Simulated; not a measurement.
# Hf3Mo: a trial structure relaxed

Where does Hf3Mo go from the start given, BiF3 (D0_3) type (Fm-3m, No. 225)?

Computed with an electronic-structure code (DFT PBE, scalar-relativistic, plane waves, PAW, unless a step's input says otherwise).

## 1. The starting structure

Symmetry: Fm-3m, No. 225, cubic system. The conventional cell has a = 6.949 Å, b = 6.949 Å, c = 6.949 Å, α = 90.00°, β = 90.00°, γ = 90.00°. Hf (site symmetry m-3m) is surrounded by 8 Hf at 3.01 Å. Around Hf (site symmetry -43m) lie 4 Hf at 3.01 Å and 4 Mo at 3.01 Å. Mo (site symmetry m-3m) has 8 Hf at 3.01 Å as nearest neighbours.

Coordinates:

```cif
data_structure
_symmetry_space_group_name_H-M 'Fm-3m'
_symmetry_Int_Tables_number 225
_cell_length_a 6.9486
_cell_length_b 6.9486
_cell_length_c 6.9486
_cell_angle_alpha 90.000
_cell_angle_beta 90.000
_cell_angle_gamma 90.000
_cell_volume 335.51
loop_
_atom_site_label
_atom_site_type_symbol
_atom_site_symmetry_multiplicity
_atom_site_Wyckoff_symbol
_atom_site_fract_x
_atom_site_fract_y
_atom_site_fract_z
_atom_site_occupancy
Hf1 Hf 4 b 0.50000 0.00000 0.00000 1
Hf2 Hf 8 c 0.25000 0.75000 0.75000 1
Mo1 Mo 4 a 0.00000 0.00000 0.00000 1
```

## 2. A first look at the start

input.yaml reads:

```yaml
crystal:
  lattice:
    - [0.0, 3.4743220234, 3.4743220234]
    - [3.4743220234, 0.0, 3.4743220234]
    - [3.4743220234, 3.4743220234, 0.0]
  atoms:
    - { symbol: Hf, position: [0.5, 0.5, 0.5] }
    - { symbol: Hf, position: [0.25, 0.25, 0.25] }
    - { symbol: Hf, position: [0.75, 0.75, 0.75] }
    - { symbol: Mo, position: [0.0, 0.0, 0.0] }
basis:
  ecutwfc: 420
kpoints:
  mp_grid: { grid: [4, 4, 4] }
hamiltonian:
  xc: pbe
scf:
  occupations: { method: gaussian, width: 0.1 }
  lower_state_search: "off"
output:
  forces: true
  stress: true
  eigenvalues: true
```

Command:

```
> dft run input.yaml --threads 1 --pin off --max-ram 2560MiB --backend cpu --events-out ev --progress --plain --runs-dir out
```

Log (excerpt; [...] marks lines left out):

```text
Warning: RAYON_NUM_THREADS=1 ignored (pool sized by the plan → 1); use --threads N
[...]
Pseudopotentials: kind: paw
Pseudopotential: Hf, paw, valence charge 26, recommended cutoff 420 eV (normal), Hf.paw
Pseudopotential: Mo, paw, valence charge 14, recommended cutoff 420 eV (normal), Mo.paw
Functional definition: PBE
[...]
Crystal: 4 atoms, lattice volume = 83.876 Å³
Basis set: ecut = 420 eV, 1639 PW (Γ), exchange–correlation on 72×72×72 points (8 copies of the dense FFT grid, shifted against one another)
Bands: 56, of which v1, the nominal top of the filled ones, is band 46 counted from 1 (45 counted from 0)
Symmetry: 48 space group operations
Space group: Fm-3m (ITA 225), of the structure as read, at distance tolerance 4.4e-5 Å
[...]
SCF converged after 8 iterations
Free energy (F): -52119.465850 eV
[...]
E sigma→0 (E₀):  -52119.441083 eV
Entropy (-TS):   -0.049534 eV (-12.384 meV/atom)
Fermi energy:    19.344063 eV
[...]
--- Forces (eV/Å), atoms counted from 1 ---
  atom   1  Hf     0.00000000     0.00000000     0.00000000
  atom   2  Hf     0.00000000    -0.00000000     0.00000000
  atom   3  Hf     0.00000000    -0.00000000     0.00000000
  atom   4  Mo    -0.00000000     0.00000000     0.00000000
[...]
--- Stress (GPa, compression-positive) ---
       -5.181595       0.000000      -0.000000
        0.000000      -5.181595       0.000000
        0.000000       0.000000      -5.181595
  P = ⅓ Tr σ = -5.1816 GPa (-51.816 kbar)
--- Band table (eV; the first three rows and the last of 8) ---
[...]
```

Wall time 2.6 s (1 thread of Intel Xeon Platinum 8488C (Sapphire Rapids), shared host); peak memory 0.4 GiB.

From the probe: pressure -5.2 GPa, largest force 0.00 eV/Å, gap on this mesh none (metal). Stress or forces are large, so a loose relaxation on a coarse mesh comes first.

[end of part 1 of 3]
